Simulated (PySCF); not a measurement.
# CaS at other levels of theory, part 2 of 3

PySCF 2.14.0; each run moves one setting of the base script, with the edits that it forces. The steps go on from the part before.

## (3) Geometry optimisation

Variant 1 changes step after the SCF: analyze → optimize.

input.py

```python
from pyscf import gto, scf
from pyscf.geomopt.geometric_solver import optimize

mol = gto.M(
    atom='Ca 0 0 0; S 0 0 2.395',
    basis='6-31g*',
    charge=0,
    spin=0,
    symmetry=True,
    verbose=4,
)
mf = scf.RHF(mol)
mf.kernel()
mol_eq = optimize(mf, maxsteps=30)
print('optimised geometry (angstrom)')
print(mol_eq.tostring('raw'))
print('orbital energies (hartree):', mf.mo_energy[..., max(0, mol.nelec[1]-3):mol.nelec[0]+3].round(4))
```

Launch:

```console
$ OMP_NUM_THREADS=1 python input.py
```

What it wrote:

```text
[... 48 set-up lines left out, the same as in an earlier log ...]
init E= -1074.15092660697
HOMO (E1y) = -0.327448081327306  LUMO (A1) = -0.127284829938772  gap/eV = 5.44672
cycle= 1 E= -1074.09315220109  delta_E= 0.0578  |g|= 0.447  |ddm|= 1.65
HOMO (E1y) = -0.127229048992254  LUMO (A1) = -0.0483072900093184  gap/eV = 2.14757
cycle= 2 E= -1074.08239649801  delta_E= 0.0108  |g|= 0.489  |ddm|= 1.47
HOMO (A1) = -0.256242235007136  LUMO (A1) = -0.0527989896321097  gap/eV = 5.53597
cycle= 3 E= -1074.19265475268  delta_E= -0.11  |g|= 0.0391  |ddm|= 0.746
HOMO (A1) = -0.259620582673793  LUMO (A1) = -0.0446952459433307  gap/eV = 5.84842
cycle= 4 E= -1074.19338369935  delta_E= -0.000729  |g|= 0.00753  |ddm|= 0.0777
HOMO (E1y) = -0.258541134318061  LUMO (A1) = -0.0445110347961044  gap/eV = 5.82406
cycle= 5 E= -1074.19345751596  delta_E= -7.38e-05  |g|= 0.00387  |ddm|= 0.0252
HOMO (E1y) = -0.25667820404827  LUMO (A1) = -0.0446804447581122  gap/eV = 5.76875
cycle= 6 E= -1074.19348575529  delta_E= -2.82e-05  |g|= 0.00205  |ddm|= 0.0153
HOMO (E1y) = -0.25542446180849  LUMO (A1) = -0.0451071446626587  gap/eV = 5.72303
cycle= 7 E= -1074.19349840019  delta_E= -1.26e-05  |g|= 0.000595  |ddm|= 0.0143
HOMO (E1y) = -0.25507834698047  LUMO (A1) = -0.0452259008755302  gap/eV = 5.71038
cycle= 8 E= -1074.19349972112  delta_E= -1.32e-06  |g|= 0.000104  |ddm|= 0.00577
HOMO (E1y) = -0.255060426002432  LUMO (A1) = -0.0452367343620959  gap/eV = 5.70959
cycle= 9 E= -1074.19349974974  delta_E= -2.86e-08  |g|= 2.08e-05  |ddm|= 0.000739
HOMO (E1y) = -0.255048922608574  LUMO (A1) = -0.0452404280618492  gap/eV = 5.70918
cycle= 10 E= -1074.19349975057  delta_E= -8.36e-10  |g|= 3.78e-06  |ddm|= 0.000146
HOMO (E1y) = -0.255047981518784  LUMO (A1) = -0.0452405342141551  gap/eV = 5.70915
Extra cycle  E= -1074.19349975059  delta_E= -1.84e-11  |g|= 1.54e-06  |ddm|= 1.85e-05
converged SCF energy = -1074.19349975059
Create scanner for <class 'pyscf.grad.rhf.Gradients'>
Create scanner for <class 'pyscf.scf.hf_symm.SymAdaptedRHF'>
input.py

Current date and time:

#|     Arguments passed to driver run_optimizer():      |#
logIni                    <dir>
maxiter                   30
----------------------------------------------------------
Custom engine selected.
Bonds will be generated from interatomic distances less than 1.20 times sum of covalent radii
6 internal coordinates being used (instead of 6 Cartesians)
Internal coordinate system (atoms numbered from 1):
Distance 1-2
Translation-X 1-2
Translation-Y 1-2
Translation-Z 1-2
Rotation-A 1-2
Rotation-B 1-2
Rotation-C 1-2
> ===== Optimization Info: ====
> Job type: Energy minimization
> Maximum number of optimization cycles: 30
> Initial / maximum trust radius (Angstrom): 0.100 / 0.300
> Convergence Criteria:
> Will converge when all 5 criteria are reached:
>  |Delta-E| < 1.00e-06
>  RMS-Grad  < 3.00e-04
>  Max-Grad  < 4.50e-04
>  RMS-Disp  < 1.20e-03
>  Max-Disp  < 1.80e-03
> === End Optimization Info ===

Geometry optimization cycle 1
Cartesian coordinates (Angstrom)
 Atom        New coordinates             dX        dY        dZ
  Ca   0.000000   0.000000   0.000000    0.000000  0.000000  0.000000
   S   0.000000   0.000000   2.395000    0.000000  0.000000  0.000000

WARN: Mole.unit (angstrom) is changed to Bohr

New geometry
   1 Ca     0.000000000000   0.000000000000   0.000000000000 AA    0.000000000000   0.000000000000   0.000000000000 Bohr
   2 S      0.000000000000   0.000000000000   2.395000000000 AA    0.000000000000   0.000000000000   4.525894068333 Bohr

******** <class 'pyscf.scf.hf.SymAdaptedRHF_Scanner'> ********
method = SymAdaptedRHF_Scanner
initial guess = minao
damping factor = 0
level_shift factor = 0
DIIS = <class 'pyscf.scf.diis.CDIIS'>
diis_start_cycle = 1
diis_space = 8
diis_damp = 0
SCF conv_tol = 1e-09
SCF conv_tol_grad = None
SCF max_cycles = 50
direct_scf = True
direct_scf_tol = 1e-13
Freeze 0 electrons in irreps []
    36 free electrons in irreps A1 E1x E1y E2x E2y
Set gradient conv threshold to 3.16228e-05
init E= -1074.19349975059
HOMO (E1y) = -0.255048378408307  LUMO (A1) = -0.0452405532177789  gap/eV = 5.70916
cycle= 1 E= -1074.1934997506  delta_E= -2.96e-12  |g|= 9.31e-07  |ddm|= 7.62e-06
HOMO (E1y) = -0.255047993041924  LUMO (A1) = -0.0452405581973983  gap/eV = 5.70915
Extra cycle  E= -1074.1934997506  delta_E= -1.59e-12  |g|= 5.24e-07  |ddm|= 4.11e-06
converged SCF energy = -1074.1934997506

******** <class 'pyscf.grad.rhf.Gradients_Scanner'> for <class 'pyscf.scf.hf.SymAdaptedRHF_Scanner'> ********
unit = Eh/Bohr
--------------- SymAdaptedRHF_Scanner gradients ---------------
         x                y                z
0 Ca     0.0000000000     0.0000000000     0.0254779631
1 S     0.0000000000     0.0000000000    -0.0254779631
----------------------------------------------
cycle 1: E = -1074.19349975  dE = -1074.19  norm(grad) = 0.0360313
Step    0 : Gradient = 2.548e-02/2.548e-02 (rms/max) Energy = -1074.1934997506
Hessian Eigenvalues: 5.00000e-02 5.00000e-02 5.00000e-02 ... 5.00000e-02 5.00000e-02 1.16778e-01

Geometry optimization cycle 2
Cartesian coordinates (Angstrom)
 Atom        New coordinates             dX        dY        dZ
  Ca   0.000000   0.000000  -0.057727    0.000000  0.000000 -0.057727
   S   0.000000   0.000000   2.452727    0.000000  0.000000  0.057727
New geometry
   1 Ca     0.000000000000   0.000000000000  -0.057726633713 AA    0.000000000000   0.000000000000  -0.109087527810 Bohr
   2 S      0.000000000000   0.000000000000   2.452726633712 AA    0.000000000000   0.000000000000   4.634981596142 Bohr

******** <class 'pyscf.scf.hf.SymAdaptedRHF_Scanner'> ********
method = SymAdaptedRHF_Scanner
initial guess = minao
damping factor = 0
level_shift factor = 0
DIIS = <class 'pyscf.scf.diis.CDIIS'>
diis_start_cycle = 1
diis_space = 8
diis_damp = 0
SCF conv_tol = 1e-09
SCF conv_tol_grad = None
SCF max_cycles = 50
direct_scf = True
direct_scf_tol = 1e-13
Freeze 0 electrons in irreps []
    36 free electrons in irreps A1 E1x E1y E2x E2y
Set gradient conv threshold to 3.16228e-05
init E= -1074.17797700661
HOMO (E1y) = -0.25294177943304  LUMO (A1) = -0.054647162763577  gap/eV = 5.39587
cycle= 1 E= -1074.19520719743  delta_E= -0.0172  |g|= 0.0161  |ddm|= 0.0885
HOMO (E1y) = -0.243260741084951  LUMO (A1) = -0.0493810318991401  gap/eV = 5.27574
cycle= 2 E= -1074.19539248685  delta_E= -0.000185  |g|= 0.0147  |ddm|= 0.0511
HOMO (E1y) = -0.248568536362759  LUMO (A1) = -0.049336548995998  gap/eV = 5.42138
cycle= 3 E= -1074.19548033305  delta_E= -8.78e-05  |g|= 0.00442  |ddm|= 0.0177
HOMO (E1y) = -0.249981979260805  LUMO (A1) = -0.0490732841050681  gap/eV = 5.46700
cycle= 4 E= -1074.19551837517  delta_E= -3.8e-05  |g|= 0.00287  |ddm|= 0.0178
HOMO (E1y) = -0.251586416684535  LUMO (A1) = -0.048634377864248  gap/eV = 5.52261
cycle= 5 E= -1074.1955384993  delta_E= -2.01e-05  |g|= 0.000951  |ddm|= 0.0159
HOMO (E1y) = -0.252140298542049  LUMO (A1) = -0.0484312955508621  gap/eV = 5.54320
cycle= 6 E= -1074.19554293112  delta_E= -4.43e-06  |g|= 0.000265  |ddm|= 0.00936
HOMO (E1y) = -0.25232387974336  LUMO (A1) = -0.0483520979667038  gap/eV = 5.55035
cycle= 7 E= -1074.19554326835  delta_E= -3.37e-07  |g|= 3.54e-05  |ddm|= 0.00295
HOMO (E1y) = -0.252334409239598  LUMO (A1) = -0.0483526932090323  gap/eV = 5.55063
cycle= 8 E= -1074.19554327134  delta_E= -2.99e-09  |g|= 7.87e-06  |ddm|= 0.00024
HOMO (E1y) = -0.252336739875941  LUMO (A1) = -0.0483535730847264  gap/eV = 5.55066
cycle= 9 E= -1074.19554327143  delta_E= -9.05e-11  |g|= 8.65e-07  |ddm|= 4.05e-05
HOMO (E1y) = -0.252336805361997  LUMO (A1) = -0.0483535300198243  gap/eV = 5.55067
Extra cycle  E= -1074.19554327143  delta_E= -1.14e-12  |g|= 3.58e-07  |ddm|= 3.89e-06
converged SCF energy = -1074.19554327143

******** <class 'pyscf.grad.rhf.Gradients_Scanner'> for <class 'pyscf.scf.hf.SymAdaptedRHF_Scanner'> ********
unit = Eh/Bohr
--------------- SymAdaptedRHF_Scanner gradients ---------------
         x                y                z
0 Ca     0.0000000000     0.0000000000    -0.0045105787
1 S     0.0000000000     0.0000000000     0.0045105787
----------------------------------------------
cycle 2: E = -1074.19554327  dE = -0.00204352  norm(grad) = 0.00637892
Step    1 : Displace = 5.773e-02/5.773e-02 (rms/max) Trust = 1.000e-01 (=) Grad = 4.511e-03/4.511e-03 (rms/max) E (change) = -1074.1955432714 (-2.044e-03) Quality = 0.735
Hessian Eigenvalues: 5.00000e-02 5.00000e-02 5.00000e-02 ... 5.00000e-02 5.00000e-02 1.37452e-01

Geometry optimization cycle 3
Cartesian coordinates (Angstrom)
 Atom        New coordinates             dX        dY        dZ
  Ca   0.000000   0.000000  -0.049044    0.000000  0.000000  0.008683
   S   0.000000   0.000000   2.444044    0.000000  0.000000 -0.008683
New geometry
   1 Ca     0.000000000000   0.000000000000  -0.049043966654 AA    0.000000000000   0.000000000000  -0.092679665038 Bohr
   2 S      0.000000000000   0.000000000000   2.444043966653 AA    0.000000000000   0.000000000000   4.618573733370 Bohr

******** <class 'pyscf.scf.hf.SymAdaptedRHF_Scanner'> ********
method = SymAdaptedRHF_Scanner
initial guess = minao
damping factor = 0
level_shift factor = 0
DIIS = <class 'pyscf.scf.diis.CDIIS'>
diis_start_cycle = 1
diis_space = 8
diis_damp = 0
SCF conv_tol = 1e-09
SCF conv_tol_grad = None
SCF max_cycles = 50
direct_scf = True
direct_scf_tol = 1e-13
Freeze 0 electrons in irreps []
    36 free electrons in irreps A1 E1x E1y E2x E2y
Set gradient conv threshold to 3.16228e-05
init E= -1074.19872771397
HOMO (E1y) = -0.25252897749917  LUMO (A1) = -0.0469281615338599  gap/eV = 5.59468
cycle= 1 E= -1074.19562350175  delta_E= 0.0031  |g|= 0.00239  |ddm|= 0.0124
HOMO (E1y) = -0.253972659742705  LUMO (A1) = -0.0478042932768903  gap/eV = 5.61013
cycle= 2 E= -1074.19562799752  delta_E= -4.5e-06  |g|= 0.00216  |ddm|= 0.00761
HOMO (E1y) = -0.253180321130953  LUMO (A1) = -0.0477997955748057  gap/eV = 5.58869
cycle= 3 E= -1074.1956299317  delta_E= -1.93e-06  |g|= 0.000705  |ddm|= 0.00259
HOMO (E1y) = -0.252957435263876  LUMO (A1) = -0.0478375270336882  gap/eV = 5.58160
cycle= 4 E= -1074.19563092825  delta_E= -9.97e-07  |g|= 0.000467  |ddm|= 0.00289
HOMO (E1y) = -0.252678527839396  LUMO (A1) = -0.0479081151608285  gap/eV = 5.57209
cycle= 5 E= -1074.19563146796  delta_E= -5.4e-07  |g|= 0.000141  |ddm|= 0.0027
HOMO (E1y) = -0.252602045468434  LUMO (A1) = -0.047939746308181  gap/eV = 5.56914
cycle= 6 E= -1074.19563156586  delta_E= -9.79e-08  |g|= 3.79e-05  |ddm|= 0.0014
HOMO (E1y) = -0.25257671038841  LUMO (A1) = -0.047951096990835  gap/eV = 5.56815
cycle= 7 E= -1074.19563157268  delta_E= -6.82e-09  |g|= 5.04e-06  |ddm|= 0.000418
HOMO (E1y) = -0.252575535689531  LUMO (A1) = -0.0479509719082882  gap/eV = 5.56812
cycle= 8 E= -1074.19563157274  delta_E= -6.12e-11  |g|= 1.24e-06  |ddm|= 3.41e-05
HOMO (E1y) = -0.25257508022125  LUMO (A1) = -0.0479508962970285  gap/eV = 5.56811
Extra cycle  E= -1074.19563157274  delta_E= -3.41e-12  |g|= 5.93e-07  |ddm|= 3.68e-06
converged SCF energy = -1074.19563157274

******** <class 'pyscf.grad.rhf.Gradients_Scanner'> for <class 'pyscf.scf.hf.SymAdaptedRHF_Scanner'> ********
unit = Eh/Bohr
--------------- SymAdaptedRHF_Scanner gradients ---------------
         x                y                z
0 Ca     0.0000000000     0.0000000000    -0.0008267525
1 S     0.0000000000     0.0000000000     0.0008267525
----------------------------------------------
cycle 3: E = -1074.19563157  dE = -8.83013e-05  norm(grad) = 0.0011692
Step    2 : Displace = 8.683e-03/8.683e-03 (rms/max) Trust = 1.000e-01 (=) Grad = 8.268e-04/8.268e-04 (rms/max) E (change) = -1074.1956315727 (-8.830e-05) Quality = 1.193
Hessian Eigenvalues: 5.00000e-02 5.00000e-02 5.00000e-02 ... 5.00000e-02 5.00000e-02 1.12258e-01

Geometry optimization cycle 4
Cartesian coordinates (Angstrom)
 Atom        New coordinates             dX        dY        dZ
  Ca   0.000000   0.000000  -0.047095    0.000000  0.000000  0.001949
   S   0.000000   0.000000   2.442095    0.000000  0.000000 -0.001949
New geometry
   1 Ca     0.000000000000   0.000000000000  -0.047095335906 AA    0.000000000000   0.000000000000  -0.088997286607 Bohr
   2 S      0.000000000000   0.000000000000   2.442095335906 AA    0.000000000000   0.000000000000   4.614891354940 Bohr

******** <class 'pyscf.scf.hf.SymAdaptedRHF_Scanner'> ********
method = SymAdaptedRHF_Scanner
initial guess = minao
damping factor = 0
level_shift factor = 0
DIIS = <class 'pyscf.scf.diis.CDIIS'>
diis_start_cycle = 1
diis_space = 8
diis_damp = 0
SCF conv_tol = 1e-09
SCF conv_tol_grad = None
SCF max_cycles = 50
direct_scf = True
direct_scf_tol = 1e-13
Freeze 0 electrons in irreps []
    36 free electrons in irreps A1 E1x E1y E2x E2y
Set gradient conv threshold to 3.16228e-05
init E= -1074.19632242997
HOMO (E1y) = -0.252624779429645  LUMO (A1) = -0.0476313833400792  gap/eV = 5.57815
cycle= 1 E= -1074.19563408882  delta_E= 0.000688  |g|= 0.000536  |ddm|= 0.00283
HOMO (E1y) = -0.252947826200483  LUMO (A1) = -0.0478245595619922  gap/eV = 5.58169
cycle= 2 E= -1074.19563431241  delta_E= -2.24e-07  |g|= 0.000484  |ddm|= 0.0017
HOMO (E1y) = -0.252770396376758  LUMO (A1) = -0.0478238807935047  gap/eV = 5.57688
cycle= 3 E= -1074.19563440922  delta_E= -9.68e-08  |g|= 0.000156  |ddm|= 0.000582
HOMO (E1y) = -0.252720985157391  LUMO (A1) = -0.047832272853932  gap/eV = 5.57531
cycle= 4 E= -1074.19563445792  delta_E= -4.87e-08  |g|= 0.000103  |ddm|= 0.000639
HOMO (E1y) = -0.252660222016262  LUMO (A1) = -0.047847791571048  gap/eV = 5.57323
cycle= 5 E= -1074.19563448406  delta_E= -2.61e-08  |g|= 3.15e-05  |ddm|= 0.000589
HOMO (E1y) = -0.252642958685266  LUMO (A1) = -0.047854786121325  gap/eV = 5.57257
cycle= 6 E= -1074.19563448896  delta_E= -4.89e-09  |g|= 8.54e-06  |ddm|= 0.000313
HOMO (E1y) = -0.252637254202907  LUMO (A1) = -0.0478573392622048  gap/eV = 5.57235
cycle= 7 E= -1074.1956344893  delta_E= -3.46e-10  |g|= 1.13e-06  |ddm|= 9.43e-05
HOMO (E1y) = -0.252637143262854  LUMO (A1) = -0.0478572695354877  gap/eV = 5.57234
Extra cycle  E= -1074.19563448931  delta_E= -3.64e-12  |g|= 5.43e-07  |ddm|= 4.63e-06
converged SCF energy = -1074.19563448931

******** <class 'pyscf.grad.rhf.Gradients_Scanner'> for <class 'pyscf.scf.hf.SymAdaptedRHF_Scanner'> ********
unit = Eh/Bohr
--------------- SymAdaptedRHF_Scanner gradients ---------------
         x                y                z
0 Ca     0.0000000000     0.0000000000     0.0000370148
1 S     0.0000000000     0.0000000000    -0.0000370148
----------------------------------------------
cycle 4: E = -1074.19563449  dE = -2.91656e-06  norm(grad) = 5.23468e-05
Step    3 : Displace = 1.949e-03/1.949e-03 (rms/max) Trust = 1.414e-01 (+) Grad = 3.701e-05/3.701e-05 (rms/max) E (change) = -1074.1956344893 (-2.917e-06) Quality = 0.958
Hessian Eigenvalues: 5.00000e-02 5.00000e-02 5.00000e-02 ... 5.00000e-02 5.00000e-02 1.17284e-01

Geometry optimization cycle 5
Cartesian coordinates (Angstrom)
 Atom        New coordinates             dX        dY        dZ
  Ca   0.000000   0.000000  -0.047179    0.000000  0.000000 -0.000084
   S   0.000000   0.000000   2.442179    0.000000  0.000000  0.000084
New geometry
   1 Ca     0.000000000000   0.000000000000  -0.047178839992 AA    0.000000000000   0.000000000000  -0.089155086459 Bohr
   2 S      0.000000000000   0.000000000000   2.442178839992 AA    0.000000000000   0.000000000000   4.615049154793 Bohr

******** <class 'pyscf.scf.hf.SymAdaptedRHF_Scanner'> ********
method = SymAdaptedRHF_Scanner
initial guess = minao
damping factor = 0
level_shift factor = 0
DIIS = <class 'pyscf.scf.diis.CDIIS'>
diis_start_cycle = 1
diis_space = 8
diis_damp = 0
SCF conv_tol = 1e-09
SCF conv_tol_grad = None
SCF max_cycles = 50
direct_scf = True
direct_scf_tol = 1e-13
Freeze 0 electrons in irreps []
    36 free electrons in irreps A1 E1x E1y E2x E2y
Set gradient conv threshold to 3.16228e-05
init E= -1074.19560512171
HOMO (E1y) = -0.252634877273809  LUMO (A1) = -0.0478709485878326  gap/eV = 5.57191
cycle= 1 E= -1074.19563449437  delta_E= -2.94e-05  |g|= 2.3e-05  |ddm|= 0.000122
HOMO (E1y) = -0.252620995265069  LUMO (A1) = -0.0478626953436661  gap/eV = 5.57176
cycle= 2 E= -1074.19563449477  delta_E= -4.05e-10  |g|= 2.07e-05  |ddm|= 7.28e-05
HOMO (E1y) = -0.252635166153391  LUMO (A1) = -0.0478627476077829  gap/eV = 5.57214
Extra cycle  E= -1074.19563449492  delta_E= -1.46e-10  |g|= 1.28e-05  |ddm|= 4.66e-05
converged SCF energy = -1074.19563449492

******** <class 'pyscf.grad.rhf.Gradients_Scanner'> for <class 'pyscf.scf.hf.SymAdaptedRHF_Scanner'> ********
unit = Eh/Bohr
--------------- SymAdaptedRHF_Scanner gradients ---------------
         x                y                z
0 Ca     0.0000000000     0.0000000000    -0.0000013510
1 S     0.0000000000     0.0000000000     0.0000013510
----------------------------------------------
cycle 5: E = -1074.19563449  dE = -5.61295e-09  norm(grad) = 1.91058e-06
Step    4 : Displace = 8.350e-05/8.350e-05 (rms/max) Trust = 2.000e-01 (+) Grad = 1.351e-06/1.351e-06 (rms/max) E (change) = -1074.1956344949 (-5.613e-09) Quality = 0.961
Hessian Eigenvalues: 5.00000e-02 5.00000e-02 5.00000e-02 ... 5.00000e-02 5.00000e-02 1.17284e-01
Converged! =D

    #| If this code has benefited your research, please support us by citing: |#
    #| Wang, L.-P.; Song, C.C. (2016) "Geometry optimization made simple with |#
    #| translation and rotation coordinates", J. Chem, Phys. 144, 214108.     |#
    #|                                     |#
optimised geometry (angstrom)
Ca          0.00000000        0.00000000       -0.04717884
S           0.00000000        0.00000000        2.44217884
orbital energies (hartree): [-0.2593 -0.255  -0.255  -0.0452  0.0294  0.0294]
```

Wall time 18 s (1 thread of Intel Xeon Platinum 8488C, shared host); peak memory 0.14 GiB.

Result: at the starting geometry E(SCF) = -1074.193500 Eh (no change), 10 cycles, optimised bond 2.489 Å in 5 steps; the optimisation lowers the energy by 0.058 eV.

Step by step:

```
step  energy from step 1 (hartree)
   1                      0.000000
   2                     -0.002044
   3                     -0.002132
   4                     -0.002135
   5                     -0.002135
```

The bond:

```
  bond  before (Å)  after (Å)  change (Å)
Ca1–S2       2.395      2.489      +0.094
```

(Part 2 of 3 ends here.)
